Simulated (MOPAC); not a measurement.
# PM6-D3 run of RbCl (SMILES [Cl][Rb])

What is the adiabatic ionisation energy of RbCl at PM6-D3? 

The results are computed with MOPAC 23.2.5.

1 further run of the same task is left out (set aside as unsound or not needed).

## Step 1: Starting point

RbCl: 2 atoms, total charge 0, spin state singlet. SMILES: `[Cl][Rb]`. All atoms were displaced at random from a relaxed shape. The run starts from this shape.

Bond lengths: Cl1–Rb2 2.833 Å.

## Step 2: A geometry optimisation at PM6-D3

File input.mop:

```
BONDS GNORM=0.01 CYCLES=300 PRECISE DISP CHARGE=0 EF PM6-D3 AUX(PRECISION=6) T=10M THREADS=1
ClRb
[Cl][Rb]
Cl 0.007089 1 0.020768 1 -0.052746 1
Rb 0.000495 1 0.006804 1 2.779875 1
```

On the command line:

```bash
$ mopac input.mop
```

input.out:

```text
MOPAC v23.2.5
PM6-D3 CALCULATION RESULTS

 *  PM6-D3     - CORRECT DISPERSION USING D3 METHOD
 *
 *
 *
 *                 CHARGE ON SYSTEM = 0
 *
 *
 *
 *  PRECISE    - TIGHTER CRITERIA TO BE USED
 *  EF         - USE EF ROUTINE FOR MINIMUM SEARCH
 *  THREADS=1  - MULTI-THREADING NOT USED
 *  CYCLES=    - DO A MAXIMUM OF 300 STEPS
 *  GNORM      - EXIT WHEN GRADIENT NORM DROPS BELOW 0.010
 *  AUX        - OUTPUT AUXILIARY INFORMATION
 *  DISP       - PRINT DISPERSION AND HYDROGEN BOND ENERGIES
 *  BONDS      - FINAL BOND-ORDER MATRIX TO BE PRINTED
BONDS GNORM=0.01 CYCLES=300 PRECISE DISP CHARGE=0 EF PM6-D3 AUX(PRECISION=6) T=10M THREADS=1
 ClRb
 [Cl][Rb]
   ATOM   CHEMICAL          X               Y               Z
  NUMBER   SYMBOL      (ANGSTROMS)     (ANGSTROMS)     (ANGSTROMS)

     1      Cl          0.00708900  *   0.02076800  *  -0.05274600  *
     2      Rb          0.00049500  *   0.00680400  *   2.77987500  *

          CARTESIAN COORDINATES

    NO.       ATOM           X           Y           Z

     1        Cl          0.0071      0.0208     -0.0527
     2        Rb          0.0005      0.0068      2.7799

           Empirical Formula: Cl Rb  =     2 atoms

      MOLECULAR POINT GROUP   :   C*v

      RHF CALCULATION, NO. OF DOUBLY OCCUPIED LEVELS = 4

          Geometry optimization using EF

          DIAGONAL MATRIX USED AS START HESSIAN

 CYCLE:     1 TIME:   0.008 TIME LEFT: 10.00M  GRAD.:    14.960 HEAT: -61.13826
 CYCLE:     2 TIME:   0.000 TIME LEFT: 10.00M  GRAD.:     4.369 HEAT: -61.48765
 CYCLE:     3 TIME:   0.008 TIME LEFT: 10.00M  GRAD.:     0.583 HEAT: -61.53098
 CYCLE:     4 TIME:   0.000 TIME LEFT: 10.00M  GRAD.:     0.029 HEAT: -61.53186
 CYCLE:     5 TIME:   0.000 TIME LEFT: 10.00M  GRAD.:     0.000 HEAT: -61.53185

     GRADIENT =  0.00017 IS LESS THAN CUTOFF =  0.01000

 -------------------------------------------------------------------------------
 BONDS GNORM=0.01 CYCLES=300 PRECISE DISP CHARGE=0 EF PM6-D3 AUX(PRECISION=6) T=10M THREADS=1
 ClRb
 [Cl][Rb]

     GEOMETRY OPTIMISED USING EIGENVECTOR FOLLOWING (EF).
     SCF FIELD WAS ACHIEVED

                              PM6-D3 CALCULATION

          FINAL HEAT OF FORMATION =        -61.53185 KCAL/MOL =    -257.44927 KJ/MOL

          TOTAL ENERGY            =      -6025.94007 KCAL/MOL = ELECTRONIC ENERGY + CORE-CORE REPULSION
          ENERGY OF ATOMS         =       5964.67856 KCAL/MOL
                              SUM =        -61.26151 KCAL/MOL
          DISPERSION ENERGY       =         -0.27034 KCAL/MOL
                              SUM =        -61.53185 KCAL/MOL = FINAL HEAT OF FORMATION

          TOTAL ENERGY            =       -261.30949 EV
          ELECTRONIC ENERGY       =       -291.62844 EV
          CORE-CORE REPULSION     =         30.31895 EV
          COSMO AREA              =        186.92 SQUARE ANGSTROMS
          COSMO VOLUME            =        236.58 CUBIC ANGSTROMS

          GRADIENT NORM           =          0.00017          =       0.00012 PER ATOM
          IONIZATION POTENTIAL    =          8.562717 EV
          HOMO LUMO ENERGIES (EV) =         -8.563  1.166
          NO. OF FILLED LEVELS    =          4
          MOLECULAR WEIGHT        =        120.9208         POINT GROUP:  C*v

          MOLECULAR DIMENSIONS (Angstroms)

            Atom       Atom       Distance
           Rb     2   Cl     1     2.91103
           Rb     2   Cl     1     0.00000
           Cl     1   Rb     2     0.00000

          SCF CALCULATIONS        =          6

          WALL-CLOCK TIME         =      0.016 SECONDS
          COMPUTATION TIME        =      0.019 SECONDS

   ATOM   CHEMICAL          X               Y               Z
  NUMBER   SYMBOL      (ANGSTROMS)     (ANGSTROMS)     (ANGSTROMS)

     1      Cl          0.00710742  *   0.02084582  *  -0.09192850  *
     2      Rb          0.00047658  *   0.00672618  *   2.81905750  *

                             CARTESIAN COORDINATES

   1   Cl        0.007107419     0.020845824    -0.091928499
   2   Rb        0.000476581     0.006726176     2.819057499

           Empirical Formula: Cl Rb  =     2 atoms

      MOLECULAR POINT GROUP   :   C*v

                  EIGENVALUES
 -24.64172  -8.92052  -8.56272  -8.56272   1.16606   1.16606   1.91980   2.62722
 100.85958 100.95251 100.95251 101.23018 101.23018

              NET ATOMIC CHARGES AND DIPOLE CONTRIBUTIONS

  ATOM NO.   TYPE          CHARGE      No. of ELECS.   s-Pop       p-Pop       d-Pop
    1         Cl          -0.851672        7.8517     1.99968     5.85188     0.00011
    2         Rb           0.851672        0.1483     0.00001     0.14832
 DIPOLE           X         Y         Z       TOTAL
 POINT-CHG.    -0.027    -0.058    11.908    11.908
 HYBRID         0.000     0.000    -0.079     0.079
 SUM           -0.027    -0.057    11.829    11.830

          ATOMIC ORBITAL ELECTRON POPULATIONS

     Atom    s        px        py        pz      x^2-y^2     xz        z^2       yz        xy
    1 Cl   1.99968   1.98163   1.98163   1.88862   0.00000   0.00003   0.00005   0.00003   0.00000
    2 Rb   0.00001   0.01834   0.01834   0.11164

          BONDING CONTRIBUTION OF EACH M.O.

  0.0031  0.4186  0.0727  0.0727 -0.0727 -0.0727 -0.4184 -0.0032 -0.0000 -0.0000
 -0.0000  0.0000  0.0000

            (VALENCIES)   BOND ORDERS

     1 Cl     (0.284)     2 Rb 0.284

     2 Rb     (0.284)     1 Cl 0.284

 *                    *
 * JOB ENDED NORMALLY *
 *                    *

 TOTAL JOB TIME:             0.02 SECONDS

 == MOPAC DONE ==
```

Run time: 0.04 s. Hardware: 1 thread of Arm Neoverse N1, shared host.

Steps, from the record of the run:

```csv
step,energy from the first frame kept (eV),largest force (eV/Å)
0,0.0000,0.4587
1,-0.0152,0.1340
2,-0.0170,0.0179
3,-0.0171,0.0009
4,-0.0171,0.0000
```

After the run. Bond lengths: Cl1–Rb2 2.911 Å.

## Step 3: The doublet cation: a structure relaxation at PM6-D3

File mol.mop:

```
PM6-D3 DISP CHARGE=1 DOUBLET CYCLES=300 GNORM=0.05 AUX(PRECISION=9) THREADS=1
ClRb optimise

Cl     0.007107 +1     0.020846 +1    -0.091928 +1
Rb     0.000477 +1     0.006726 +1     2.819057 +1
```

On the command line:

```bash
$ mopac mol.mop
```

mol.out:

```text
MOPAC v23.2.5
PM6-D3 CALCULATION RESULTS

 *  PM6-D3     - CORRECT DISPERSION USING D3 METHOD
 *  DOUBLET    - SPIN STATE DEFINED AS A DOUBLET
 *
 *
 *
 *                 CHARGE ON SYSTEM = +1
 *
 *
 *
 *  THREADS=1  - MULTI-THREADING NOT USED
 *  CYCLES=    - DO A MAXIMUM OF 300 STEPS
 *  GNORM      - EXIT WHEN GRADIENT NORM DROPS BELOW 0.050
 *  AUX        - OUTPUT AUXILIARY INFORMATION
 *  DISP       - PRINT DISPERSION AND HYDROGEN BOND ENERGIES
PM6-D3 DISP CHARGE=1 DOUBLET CYCLES=300 GNORM=0.05 AUX(PRECISION=9) THREADS=1
 ClRb optimise

   ATOM   CHEMICAL          X               Y               Z
  NUMBER   SYMBOL      (ANGSTROMS)     (ANGSTROMS)     (ANGSTROMS)

     1      Cl          0.00710700  *   0.02084600  *  -0.09192800  *
     2      Rb          0.00047700  *   0.00672600  *   2.81905700  *

          CARTESIAN COORDINATES

    NO.       ATOM           X           Y           Z

     1        Cl          0.0071      0.0208     -0.0919
     2        Rb          0.0005      0.0067      2.8191

           Empirical Formula: Cl Rb  =     2 atoms

      MOLECULAR POINT GROUP   :   C*v

 DOUBLET STATE CALCULATION

          UHF CALCULATION, NO. OF ALPHA ELECTRONS =    4
                           NO. OF BETA  ELECTRONS =    3

          Geometry optimization using EF

          DIAGONAL MATRIX USED AS START HESSIAN

 CYCLE:     1 TIME:   0.008 TIME LEFT:  2.00D  GRAD.:    44.177 HEAT:  132.2091
 CYCLE:     2 TIME:   0.008 TIME LEFT:  2.00D  GRAD.:    10.129 HEAT:  127.3231
 CYCLE:     3 TIME:   0.000 TIME LEFT:  2.00D  GRAD.:     5.012 HEAT:  126.8871
 CYCLE:     4 TIME:   0.008 TIME LEFT:  2.00D  GRAD.:     1.403 HEAT:  126.7126
 CYCLE:     5 TIME:   0.000 TIME LEFT:  2.00D  GRAD.:     0.314 HEAT:  126.6961
 CYCLE:     6 TIME:   0.008 TIME LEFT:  2.00D  GRAD.:     0.029 HEAT:  126.6957

     GRADIENT =  0.02855 IS LESS THAN CUTOFF =  0.05000

 -------------------------------------------------------------------------------
 PM6-D3 DISP CHARGE=1 DOUBLET CYCLES=300 GNORM=0.05 AUX(PRECISION=9) THREADS=1
 ClRb optimise

     GEOMETRY OPTIMISED USING EIGENVECTOR FOLLOWING (EF).
     SCF FIELD WAS ACHIEVED

                              PM6-D3 CALCULATION

          FINAL HEAT OF FORMATION =        126.69574 KCAL/MOL =     530.09497 KJ/MOL

          TOTAL ENERGY            =      -5837.16645 KCAL/MOL = ELECTRONIC ENERGY + CORE-CORE REPULSION
          ENERGY OF ATOMS         =       5964.67856 KCAL/MOL
                              SUM =        127.51211 KCAL/MOL
          DISPERSION ENERGY       =         -0.81637 KCAL/MOL
                              SUM =        126.69574 KCAL/MOL = FINAL HEAT OF FORMATION

          TOTAL ENERGY            =       -253.12349 EV
          ELECTRONIC ENERGY       =       -279.63612 EV
          CORE-CORE REPULSION     =         26.51263 EV
          COSMO AREA              =        191.93 SQUARE ANGSTROMS
          COSMO VOLUME            =        243.15 CUBIC ANGSTROMS

          GRADIENT NORM           =          0.02855          =       0.02019 PER ATOM
          IONIZATION POTENTIAL    =         15.133894 EV
          ALPHA SOMO LUMO (EV)    =        -15.845 -3.156
          BETA  SOMO LUMO (EV)    =        -15.134 -7.723
          NO. OF ALPHA ELECTRONS  =          4
          NO. OF BETA  ELECTRONS  =          3
          MOLECULAR WEIGHT        =        120.9208         POINT GROUP:  C*v

          MOLECULAR DIMENSIONS (Angstroms)

            Atom       Atom       Distance
           Rb     2   Cl     1     3.40173
           Rb     2   Cl     1     0.00000
           Rb     2   Cl     1     0.00000

          SCF CALCULATIONS        =          7

          WALL-CLOCK TIME         =      0.031 SECONDS
          COMPUTATION TIME        =      0.023 SECONDS

   ATOM   CHEMICAL          X               Y               Z
  NUMBER   SYMBOL      (ANGSTROMS)     (ANGSTROMS)     (ANGSTROMS)

     1      Cl          0.00722379  *   0.02135146  *  -0.33728166  *
     2      Rb          0.00036021  *   0.00622054  *   3.06441066  *

                             CARTESIAN COORDINATES

   1   Cl        0.007223789     0.021351457    -0.337281663
   2   Rb        0.000360211     0.006220543     3.064410662

           Empirical Formula: Cl Rb  =     2 atoms

      MOLECULAR POINT GROUP   :   C*v

          ALPHA EIGENVALUES
 -31.63399 -17.26885 -16.04621 -15.84488  -3.15631  -2.53589  -2.51918  -2.48574
  80.92862  81.14416  81.37297  82.20800  82.22178

           BETA EIGENVALUES
 -26.62663 -15.33136 -15.13389  -7.72342  -3.16278  -2.52853  -2.52061  -2.47593
  82.29619  82.35457  82.38065  82.58099  82.58240

              NET ATOMIC CHARGES AND DIPOLE CONTRIBUTIONS

  ATOM NO.   TYPE          CHARGE      No. of ELECS.   s-Pop       p-Pop       d-Pop
    1         Cl           0.031368        6.9686     1.99992     4.96859     0.00012
    2         Rb           0.968632        0.0314     0.00000     0.03137
 DIPOLE           X         Y         Z       TOTAL
 POINT-CHG.    -0.009    -0.019     4.278     4.278
 HYBRID         0.000     0.000    -0.088     0.088
 SUM           -0.008    -0.019     4.190     4.190

          ATOMIC ORBITAL ELECTRON POPULATIONS

     Atom    s        px        py        pz      x^2-y^2     xz        z^2       yz        xy
    1 Cl   1.99992   1.99801   0.99931   1.97127   0.00001   0.00004   0.00006   0.00002   0.00000
    2 Rb   0.00000   0.00196   0.00069   0.02872

                    (SZ)    =    0.500000
                    (S**2)  =    0.750125

          ATOMIC ORBITAL SPIN POPULATIONS

    Atom   Total    s     px     py     pz   x^2-y^2  xz     z^2    yz     xy
         Atomic
    1 Cl  1.0018  0.000  0.000  0.999  0.002 -0.000  0.000 -0.000  0.000  0.000
    2 Rb -0.0018 -0.000 -0.000  0.001 -0.002

 *                    *
 * JOB ENDED NORMALLY *
 *                    *

 TOTAL JOB TIME:             0.03 SECONDS

 == MOPAC DONE ==
```

Run time: 0.06 s. Hardware: 1 thread of Arm Neoverse N1, shared host.

Step by step:

```csv
step,energy from the first frame kept (eV),largest force (eV/Å)
0,0.0000,1.3546
1,-0.2119,0.3106
2,-0.2308,0.1537
3,-0.2384,0.0430
4,-0.2391,0.0096
5,-0.2391,0.0009
```

After the run. Bond lengths: Cl1–Rb2 3.402 Å.

## Step 4: Results

Level: PM6-D3.

| quantity | value |
| --- | --- |
| run 1, PM6-D3: total energy at the end | -9.60295 Eh |
| run 1, PM6-D3: dipole moment | 11.83 D |
| run 1, PM6-D3: HOMO energy | -8.56 eV |
| run 1, PM6-D3: LUMO energy | 1.17 eV |
| run 1, PM6-D3: HOMO–LUMO gap | 9.73 eV |
| run 1, PM6-D3: bond length | 2.911 Å |
| run 1, PM6-D3: dispersion energy | -1.13 kJ/mol |
| run 1, PM6-D3: heat of formation | -61.5 kcal/mol |
| doublet cation: total energy at the end | -9.30212 Eh |
| doublet cation: HOMO energy (over α and β) | -15.13 eV |
| doublet cation: LUMO energy (over α and β) | -7.72 eV |
| doublet cation: bond length | 3.402 Å |
| doublet cation: dispersion energy | -3.42 kJ/mol |
| doublet cation: heat of formation | 126.7 kcal/mol |
| doublet cation: ⟨S²⟩ | 0.750 |
| adiabatic ionisation energy (to the doublet cation, no zero-point term) | 8.162 eV |

In words: The adiabatic ionisation energy (to the doublet cation, no zero-point term) is 8.16 eV (788 kJ/mol). The optimisation (run 1, PM6-D3) took 4 steps and changed the energy by -0.017 eV. The optimisation (doublet cation) took 5 steps and changed the energy by -0.239 eV.
